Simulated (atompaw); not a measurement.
**Magnesium: generating and testing a PAW (atompaw) potential**

Aim: build the potential from the settings below, then test how well it stands in for the atom: scattering, ghost states and the plane-wave cutoff that it needs.

The numbers are computed with atompaw 4.2.0.5 (PBEsol, scalar-relativistic, spin-unpolarised reference atom).

### 1 The atom and the settings

Typed settings, in words:

- element: magnesium (Mg, Z = 12)
- type: PAW
- frozen core: [He]
- valence charge: 10
- reference configuration: 2s2 2p6 3s1 3p0 (charge +1)
- partial waves: 2s (bound); 3s (bound); 2p (bound); 3p (bound, empty); 3d channel at 0.25 Ry
- local potential: vpsmatchnc scheme with l = 3 at 0 Ry, radius 1.15 bohr
- core correction: smooth core density matched at 1.05 bohr
- augmentation charge: sinc compensation charge, radius 1.25 bohr; PAW radius 1.30 bohr; waves and projectors: bloechl

### 2 The generation run

File Mg.input:

```
Mg 12
GGA-PBESOL scalarrelativistic loggrid 1500 logderivrange -9 5 351
3 3 0 0 0 0
3 0 1
3 1 0
0 0 0
c
v
v
v
v
2
1.30 1.25 1.15 1.05
n
n
y
0.25
n
bloechl sinc
3 0 vpsmatchnc
PWSCFOUT
UPFDX 0.0125d0 UPFXMIN -7.d0 UPFZMESH 12.d0
END
```

On the command line:

```bash
atompaw < Mg.input > Mg.log
```

The output, the file Mg (summary file):

```text
 Completed calculations for Mg (AE)

 Exchange-correlation type: GGA, Perdew-Burke-Ernzerhof modified (PBEsol)

 Radial integration grid is logarithmic 
 r0 =   6.5145318E-04 h =   7.8174382E-03   n =      1500 rmax =   8.0000000E+01

 Scalar relativistic calculation

 AEatom converged in  21 iterations
   nz     =  12.00
   delta  =       7.093148078989E-17

 All Electron Orbital energies:         
  n  l      occupancy      energy
  1  0      2.0000000E+00 -9.3037781E+01
  2  0      2.0000000E+00 -6.5161166E+00
  3  0      1.0000000E+00 -8.3128872E-01
  2  1      6.0000000E+00 -4.0867340E+00
  3  1      0.0000000E+00 -5.1526282E-01

 Total energy
   Total                    :     -399.09860408122853

 ---
 Completed calculations for Mg (SC)

 Exchange-correlation type: GGA, Perdew-Burke-Ernzerhof modified (PBEsol)

 Radial integration grid is logarithmic 
 r0 =   6.5145318E-04 h =   7.8174382E-03   n =      1500 rmax =   8.0000000E+01

 Scalar relativistic calculation

 SCatom converged in   1 iterations
   nz     =  12.00
   delta  =       2.729975810912E-19

 Valence Electron Orbital energies:         
  n  l      occupancy      energy
   2  0      2.0000000E+00 -6.5161166E+00
   3  0      1.0000000E+00 -8.3128872E-01
   2  1      6.0000000E+00 -4.0867340E+00
   3  1      0.0000000E+00 -5.1526282E-01

 Total energy
   Total                    :     -399.09860408131726
   Valence                  :     -139.81418424760642

 PAW parameters: 
       lmax =            2
         rc =    1.3093946162118042     
        irc =          974
   rc_shape =    1.2493662016661298     
    rc_vloc =    1.1553688038296428     
    rc_core =    1.0518545975872939     
   Vloc: VPS match (norm-conservation) with l= 3;e=   0.0000E+00
   Projector type: Bloechl + Gram-Schmidt ortho.
   Sinc^2 compensation charge shape zeroed at   1.2494E+00

 Number of basis functions     5
 No.   n  nodes  l      Energy         Cp coeff         Occ
  1    2    1    0   -0.6516117E+01 -0.6081279E+01  0.2000000E+01
  2    3    2    0   -0.8312887E+00 -0.8974682E+01  0.1000000E+01
  3    2    0    1   -0.4086734E+01  0.8962788E+01  0.6000000E+01
  4    3    1    1   -0.5152628E+00  0.1337989E+02  0.0000000E+00
  5  999    0    2    0.2500000E+00  0.5214975E+00  0.0000000E+00

 Eigenvalues of overlap operator (in the basis of projectors):
    1        5.52425095E-01
    2        2.48932495E+00
    3        7.85215869E+00
    4        1.12951927E+01
    5        4.99800097E+01

 Orbital leakage outside PAW augmentation regions
   orb  is_core?  %out_of_sphere
   1 0    T           0.00
   2 0    F           4.43
   3 0    F          95.34
   2 1    F           6.44
   3 1    F          97.30

 Summary of PAW energies
   Total valence energy     :   -139.81418578998534
   Smooth energy            :     19.93527087002026
   One center               :   -159.74945666000562
   Smooth kinetic           :     54.85685893028772
   Vloc energy              :    -29.48670128898740
   Smooth exch-corr         :    -12.88789612141119
   One-center xc            :    -18.49662734719019
```

Wall time 1.3 s (1 thread of Intel Xeon Platinum 8259CL at 2.50GHz, shared host).

Partial waves on a coarse radial grid (AE all-electron, PS pseudo):

```
r (bohr)    3s AE    3s PS    3p AE    3p PS
   0.050   0.1366  -0.0675  -0.0218  -0.0050
   0.100   0.1218  -0.1316  -0.0655  -0.0195
   0.150   0.0470  -0.1892  -0.1122  -0.0415
   0.200  -0.0427  -0.2379  -0.1532  -0.0685
   0.250  -0.1254  -0.2758  -0.1850  -0.0973
   0.300  -0.1918  -0.3019  -0.2069  -0.1250
   0.350  -0.2390  -0.3163  -0.2191  -0.1487
   0.400  -0.2674  -0.3192  -0.2228  -0.1665
   0.450  -0.2790  -0.3117  -0.2192  -0.1773
   0.500  -0.2761  -0.2952  -0.2094  -0.1806
   0.550  -0.2614  -0.2710  -0.1948  -0.1766
   0.600  -0.2373  -0.2407  -0.1762  -0.1661
   0.650  -0.2061  -0.2056  -0.1546  -0.1501
   0.700  -0.1695  -0.1669  -0.1307  -0.1297
   0.750  -0.1290  -0.1256  -0.1050  -0.1060
   0.800  -0.0860  -0.0826  -0.0782  -0.0799
   0.850  -0.0415  -0.0386  -0.0505  -0.0524
   0.900   0.0036   0.0059  -0.0224  -0.0240
   0.950   0.0487   0.0503   0.0059   0.0047
   1.000   0.0932   0.0942   0.0341   0.0334
   1.050   0.1367   0.1372   0.0621   0.0617
   1.100   0.1789   0.1791   0.0898   0.0896
   1.150   0.2194   0.2195   0.1169   0.1169
   1.200   0.2582   0.2583   0.1435   0.1435
   1.250   0.2951   0.2951   0.1694   0.1694
   1.300   0.3300   0.3300   0.1945   0.1945
```

### 3 Does it scatter like the atom?

Taken from the files of the generation run. The phase is arctan(r·u′/u) with u = r·R, unwrapped, with energies in Ry. A pole is an energy at which the radial function vanishes at the test radius. The pseudo phase is shifted by a multiple of π to meet the all-electron one at the reference energy. Levels narrower than the energy grid can be missing from the poles. The last column is the largest difference on the grid between −1 and +1 Ry.

```tsv
channel	radius (bohr)	reference (Ry)	poles AE	poles PS	window around the reference with phases within 0.05 rad (Ry)	largest difference near zero (rad)
s	1.31	-0.83	-5.64	-5.64	the whole range	0.000
p	1.31	-0.52	-3.22	-3.22	the whole range	0.000
d	1.31	0.25	none	none	the whole range	0.000
```

Phases (rad) along the scan:

```
E (Ry)    s AE    s PS    p AE    p PS
 -9.00   1.140   1.140   1.262   1.262
 -8.52   1.070   1.070   1.246   1.247
 -8.04   0.943   0.943   1.227   1.228
 -7.56   0.646   0.645   1.204   1.204
 -7.08  -0.218  -0.219   1.173   1.173
 -6.60  -1.121  -1.121   1.130   1.130
 -6.12  -1.437  -1.437   1.065   1.065
 -5.64  -1.571  -1.572   0.954   0.955
 -5.16  -1.647  -1.647   0.718   0.718
 -4.68  -1.698  -1.698   0.053   0.053
 -4.20  -1.736  -1.736  -0.970  -0.970
 -3.72  -1.768  -1.768  -1.396  -1.396
 -3.24  -1.796  -1.796  -1.567  -1.566
 -2.76  -1.823  -1.823  -1.659  -1.659
 -2.28  -1.849  -1.849  -1.720  -1.720
 -1.80  -1.876  -1.876  -1.768  -1.768
 -1.32  -1.905  -1.905  -1.808  -1.808
 -0.84  -1.937  -1.937  -1.845  -1.845
 -0.36  -1.972  -1.972  -1.883  -1.883
  0.12  -2.012  -2.012  -1.922  -1.922
  0.60  -2.060  -2.060  -1.964  -1.964
  1.08  -2.118  -2.118  -2.013  -2.013
  1.56  -2.189  -2.189  -2.071  -2.070
  2.04  -2.278  -2.280  -2.141  -2.140
  2.52  -2.394  -2.397  -2.229  -2.228
  3.00  -2.546  -2.551  -2.345  -2.341
  3.48  -2.743  -2.752  -2.498  -2.492
  3.96  -2.988  -3.002  -2.703  -2.692
  4.44  -3.264  -3.283  -2.966  -2.949
  4.92  -3.536  -3.558  -3.268  -3.245
```

### 4 Cutoff and ghost test in a Bessel basis

This step uses the generator's waves and projectors in a separate script. Basis: spherical Bessel functions vanishing at 20 bohr, q² up to the cutoff; potential fixed at the reference.

All-electron valence levels (Ry): 2s -6.5161, 3s -0.8313, 2p -4.0867, 3p -0.5153. The lowest levels of each channel (Ry) by cutoff; the last column sums, over occupied levels, occupation times the distance from the level at 400 Ry. A positive value at high cutoff is not a bound level.

```
cutoff (Ry)     s #1     s #2     p #1     p #2     d #1     f #1  Σ f·Δε (mRy)
          8  -4.1996  -0.6558  -1.3789  -0.3099  -0.2027  -0.0559       21055.3
         21  -5.7841  -0.7865  -2.8932  -0.4326  -0.2042  -0.0559        8669.8
         40  -6.3766  -0.8227  -3.7652  -0.4878  -0.2045  -0.0559        2216.9
         70  -6.5054  -0.8304  -4.0479  -0.5110  -0.2046  -0.0559         255.1
        110  -6.5156  -0.8313  -4.0847  -0.5150  -0.2046  -0.0559          13.1
        120  -6.5159  -0.8313  -4.0857  -0.5151  -0.2046  -0.0559           6.4
        160  -6.5161  -0.8313  -4.0867  -0.5152  -0.2046  -0.0559           0.4
        200  -6.5161  -0.8313  -4.0867  -0.5153  -0.2046  -0.0559           0.1
        400  -6.5161  -0.8313  -4.0867  -0.5153  -0.2046  -0.0559           0.0
```

The sum stays within 10 mRy from 120 Ry and within 1 mRy from 160 Ry. The sum leaves out empty levels, which can need more. Ghost test: no level below the all-electron spectrum of its channel (s, p, d, f tested).

### 5 Outcome

```
                                                quantity                             value
               cutoffs for 10 and 1 mRy, occupied levels                 120 Ry and 160 Ry
                                            bound ghosts                        none found
largest phase difference near zero energy, channels read                         0.000 rad
         lowest eigenvalue of the overlap (Bessel basis)                         0.653 (s)
        share of valence orbitals outside the PAW sphere  2s 4 %, 3s 95 %, 2p 6 %, 3p 97 %
                                                UPF file                           written
```

In words: It counts as hard, with 120 Ry needed at the looser tolerance. The Bessel-basis test finds no level below the valence levels. Near zero energy the phases of the channels with partial waves agree within 0.001 rad. All of this concerns the isolated atom, not yet a solid.
